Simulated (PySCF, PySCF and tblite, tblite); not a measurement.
**C5H8FN: a path driven as rotation about a bond, and NMR exchange**

How fast is rotation about a bond in C5H8FN (`[H]/N=C\C(=C)CCF`), and when do the exchanging lines merge?

Computed with tblite 0.8.0 (tight binding) and PySCF 2.14.0 (DFT, with response routines of our own); each step states its level. Atoms count from 0 throughout.

## (1) The molecule as given

15 atoms, charge 0, multiplicity 1; geometry from: force field or distance geometry start.

Bonds of the start (Å): C0–C1 1.34, C0–H7 1.09, C0–H8 1.08, C1–C2 1.49, C1–C4 1.49, C2–H9 1.11, C2–N3 1.29, C4–C5 1.51, C4–H11 1.10, C4–H12 1.10, C5–F6 1.37, C5–H13 1.10, C5–H14 1.10, N3–H10 1.01.

## (2) GFN2-xTB relaxation, start minimum

What the job is given:

```
{"job": {"xc": "GFN2-xTB", "basis": "xTB", "kind": "relax"}, "charge": 0, "multiplicity": 1}
C     -1.199100    -1.459700    -0.673400
C     -0.690300    -0.348600    -0.124900
C     -1.231500     0.048100     1.206200
N     -0.961600     1.130700     1.852000
C      0.386000     0.466600    -0.761600
C      1.742500     0.287000    -0.114400
F      2.652500     1.062100    -0.779500
H     -1.986000    -2.033500    -0.191600
H     -0.859500    -1.817400    -1.638400
H     -1.972100    -0.646700     1.659700
H     -0.305100     1.727100     1.365500
H      0.475900     0.202300    -1.829100
H      0.106000     1.530900    -0.758900
H      2.092500    -0.751600    -0.171100
H      1.745400     0.610700     0.937700
```

On the command line:

```sh
$ OMP_NUM_THREADS=1 python ens_run.py task.json out
```

The driver reads the study from task.json and runs its stages one after another.

The program printed:

```text
step      E/eV     max force
  0    -608.79703    2.203
  1    -608.84305    1.873
  2    -608.87155    0.326
  3    -608.87705    0.224
  4    -608.88097    0.150
  5    -608.88289    0.147
  6    -608.88497    0.128
  7    -608.88630    0.105
  8    -608.88720    0.074
  9    -608.88795    0.070
 10    -608.88840    0.054
 11    -608.88873    0.042
 12    -608.88905    0.050
 13    -608.88937    0.059
 14    -608.88963    0.039
 15    -608.88983    0.033
 16    -608.89001    0.030
 17    -608.89019    0.038
 18    -608.89035    0.038
 19    -608.89054    0.034
 20    -608.89078    0.048
 21    -608.89107    0.048
 22    -608.89131    0.039
 23    -608.89146    0.025
 24    -608.89156    0.025
 25    -608.89165    0.028
 26    -608.89173    0.020
 27    -608.89177    0.014
 28    -608.89180    0.015
 29    -608.89183    0.016
 30    -608.89187    0.017
 31    -608.89192    0.015
 32    -608.89196    0.019
 33    -608.89201    0.027
 34    -608.89208    0.029
 35    -608.89214    0.022
 36    -608.89219    0.016
 37    -608.89221    0.011
 38    -608.89224    0.012
 39    -608.89226    0.013
 40    -608.89229    0.014
 41    -608.89232    0.015
 42    -608.89235    0.017
 43    -608.89240    0.022
 44    -608.89245    0.018
 45    -608.89250    0.017
 46    -608.89253    0.018
 47    -608.89258    0.019
 48    -608.89263    0.022
 49    -608.89268    0.018
 50    -608.89272    0.017
 51    -608.89276    0.016
 52    -608.89280    0.020
 53    -608.89283    0.017
 54    -608.89286    0.010
 55    -608.89288    0.008
 56    -608.89289    0.010
 57    -608.89290    0.008
 58    -608.89291    0.006
 59    -608.89291    0.007
 60    -608.89292    0.009
 61    -608.89293    0.011
 62    -608.89294    0.008
 63    -608.89295    0.009
 64    -608.89295    0.007
 65    -608.89296    0.007
 66    -608.89297    0.006
 67    -608.89297    0.006
 68    -608.89297    0.004
 69    -608.89298    0.005
 70    -608.89298    0.006
 71    -608.89298    0.006
 72    -608.89299    0.006
 73    -608.89299    0.009
 74    -608.89300    0.011
 75    -608.89302    0.010
 76    -608.89303    0.009
 77    -608.89304    0.009
 78    -608.89304    0.008
 79    -608.89305    0.009
 80    -608.89306    0.010
 81    -608.89307    0.006
 82    -608.89308    0.006
 83    -608.89309    0.005
 84    -608.89309    0.005
 85    -608.89309    0.004
 86    -608.89309    0.003
 87    -608.89310    0.003
```

The energy fell by 0.096 eV, and the atoms moved 0.07 Å (root mean square).

## (3) Relaxed scan, rotation

What the job is given:

```
{"job": {"xc": "GFN2-xTB", "basis": "xTB", "coordinate": [["t", [1, 2, 3, 10], 0.5], ["t", [9, 2, 3, 10], 0.5]], "kind": "drive"}, "charge": 0, "multiplicity": 1}
C     -1.144189    -1.477118    -0.658471
C     -0.701327    -0.345077    -0.114722
C     -1.236596     0.097024     1.181002
N     -0.990153     1.144887     1.832384
C      0.353696     0.496355    -0.778795
C      1.717195     0.248596    -0.134481
F      2.671082     1.029035    -0.739544
H     -1.891082    -2.081885    -0.172060
H     -0.784070    -1.834134    -1.609044
H     -1.954179    -0.582654     1.634611
H     -0.325487     1.786900     1.401963
H      0.419017     0.251197    -1.839983
H      0.108727     1.558656    -0.692875
H      2.030525    -0.792975    -0.261045
H      1.722428     0.509182     0.929147
```

The program printed:

```text
point  coordinate     E/eV
  0    -75.600     -608.83591
  1    -61.600     -608.66702
  2    -47.300     -608.39884
  3    -32.000     -608.06921
  4    -14.500     -607.96914
  5      0.400     -607.96870
  6     15.600     -607.96372
  7     33.100     -608.12145
  8     48.200     -608.44678
  9     62.400     -608.70641
 10     76.500     -608.86660
 11     90.400     -608.91789
```

The highest point is number 6, 20.1 kcal/mol above the first.

## (4) Nudged elastic band, leg 1

The job, as its differences from that of step 3:

```diff
@@ -1,2 +1,2 @@
-{"job": {"xc": "GFN2-xTB", "basis": "xTB", "coordinate": [["t", [1, 2, 3, 10], 0.5], ["t", [9, 2, 3, 10], 0.5]], "kind": "drive"}, "charge": 0, "multiplicity": 1}
+{"job": {"xc": "GFN2-xTB", "basis": "xTB", "kind": "neb"}, "charge": 0, "multiplicity": 1}
 C     -1.144189    -1.477118    -0.658471
```

The program printed:

```text
image   E - E0 / eV
  0       0.0000
  1       5.1744
  2       4.2712
  3       0.3274
  4       0.0864
  5      -0.0194
  6      -0.0268
```

The run did not converge, so its numbers are no properties of the molecule.

## (5) Saddle search, leg 1

What the job is given:

```
{"job": {"xc": "GFN2-xTB", "basis": "xTB", "kind": "saddle"}, "charge": 0, "multiplicity": 1}
C     -1.130915    -1.523898    -0.660762
C     -0.678986    -0.378294    -0.159267
C     -1.199841     0.127124     1.127261
N     -0.779551     1.137609     1.694421
C      0.364252     0.456242    -0.843403
C      1.725100     0.246225    -0.186528
F      2.688194     0.975168    -0.843155
H     -1.873892    -2.109731    -0.145209
H     -0.783077    -1.918519    -1.600722
H     -1.966292    -0.533009     1.584211
H     -0.654615     2.031670     2.075384
H      0.439326     0.193519    -1.899290
H      0.096400     1.510828    -0.757605
H      2.032907    -0.803433    -0.237066
H      1.720992     0.588500     0.851732
```

The program printed:

```text
step      E/eV     max force
  0    -607.96372   0.5606
  1    -607.96863   0.3146
  2    -607.96641   0.4634
  3    -607.96650   0.2609
  4    -607.96696   0.2888
  5    -607.96845   0.1435
  6    -607.96926   0.0758
  7    -607.96802   0.1654
  8    -607.96942   0.0049
  9    -607.96942   0.0010
lowest wavenumbers (cm-1): -1122.5 56.0 81.0 120.7 168.4 248.5
```

Point group C1; 1 imaginary mode, 1122i cm⁻¹, carried by H10, N3. Steps downhill from it reached both ends.

At the saddle the angle C2–N3–H10 (179°) is nearly straight.

## (6) Shieldings, start: PBE0/pcSseg-1 in benzene

What the job is given:

```
{"job": {"kind": "nmr", "xc": "PBE0", "basis": "pcSseg-1", "solvent": "benzene", "pop": false}, "charge": 0, "multiplicity": 1}
C     -1.144189    -1.477118    -0.658471
C     -0.701327    -0.345077    -0.114722
C     -1.236596     0.097024     1.181002
N     -0.990153     1.144887     1.832384
C      0.353696     0.496355    -0.778795
C      1.717195     0.248596    -0.134481
F      2.671082     1.029035    -0.739544
H     -1.891082    -2.081885    -0.172060
H     -0.784070    -1.834134    -1.609044
H     -1.954179    -0.582654     1.634611
H     -0.325487     1.786900     1.401963
H      0.419017     0.251197    -1.839983
H      0.108727     1.558656    -0.692875
H      2.030525    -0.792975    -0.261045
H      1.722428     0.509182     0.929147
```

The program printed:

```text
coarse grid: 12544 points
cycle   1  E = -349.3595611731  dE =  8.180e-01  |g| = 5.523e-01  |ddm| = 3.420e+00
cycle   2  E = -349.3164838308  dE =  4.308e-02  |g| = 7.627e-01  |ddm| = 1.144e+00
cycle   3  E = -349.4161244880  dE = -9.964e-02  |g| = 1.080e-01  |ddm| = 6.783e-01
cycle   4  E = -349.4185007906  dE = -2.376e-03  |g| = 4.615e-02  |ddm| = 1.269e-01
cycle   5  E = -349.4189527481  dE = -4.520e-04  |g| = 1.275e-02  |ddm| = 4.908e-02
cycle   6  E = -349.4189817611  dE = -2.901e-05  |g| = 2.887e-03  |ddm| = 1.192e-02
cycle   7  E = -349.4189833243  dE = -1.563e-06  |g| = 8.720e-04  |ddm| = 2.902e-03
final grid: 121616 points
cycle   8  E = -349.4665695826  dE = -4.954e-05  |g| = 8.642e-03  |ddm| = 3.940e-02
cycle   9  E = -349.4665619316  dE =  7.651e-06  |g| = 1.087e-02  |ddm| = 1.702e-02
cycle  10  E = -349.4665868687  dE = -2.494e-05  |g| = 1.699e-03  |ddm| = 9.331e-03
cycle  11  E = -349.4665874851  dE = -6.164e-07  |g| = 3.256e-04  |ddm| = 1.497e-03
cycle  12  E = -349.4665875050  dE = -1.990e-08  |g| = 1.797e-04  |ddm| = 4.402e-04
cycle  13  E = -349.4665875110  dE = -6.015e-09  |g| = 2.791e-05  |ddm| = 1.544e-04
cycle  14  E = -349.4665875111  dE = -1.017e-10  |g| = 1.581e-05  |ddm| = 3.269e-05
converged SCF energy = -349.4665875111

GIAO shielding tensors (ppm)
atom      isotropic    diamagn.    paramagn.     s11        s22        s33       span
  0 C       49.866     253.376    -203.510    -59.140     55.643    153.095    212.235
  1 C       40.240     264.016    -223.776    -70.916     36.798    154.837    225.753
  2 C       13.035     248.403    -235.368    -92.693     19.939    111.858    204.551
  3 N      -71.314     327.390    -398.705   -372.271   -101.074    259.402    631.673
  4 C      151.661     247.294     -95.633    127.073    157.267    170.644     43.571
  5 C      100.684     245.324    -144.640     62.032     81.322    158.698     96.667
  6 F      412.559     470.147     -57.588    379.371    398.318    459.989     80.618
  7 H       25.748      30.834      -5.085     22.715     25.227     29.303      6.588
  8 H       25.459      31.319      -5.860     22.100     24.548     29.730      7.630
  9 H       23.569      29.626      -6.057     21.347     22.770     26.590      5.243
 10 H       20.855      36.312     -15.457     11.304     23.363     27.899     16.595
 11 H       28.983      31.384      -2.401     25.342     28.354     33.252      7.909
 12 H       28.721      31.735      -3.013     26.140     27.761     32.263      6.122
 13 H       27.275      30.072      -2.796     23.091     28.611     30.124      7.033
 14 H       26.976      30.759      -3.783     22.784     28.018     30.125      7.341
```

It took 13 s on 1 thread of Arm Neoverse V2, shared host; peak memory 0.84 GiB.

This run: HOMO -7.66 eV, LUMO -1.39 eV; dipole 2.90 D.

(Part 1 of 2 ends here.)
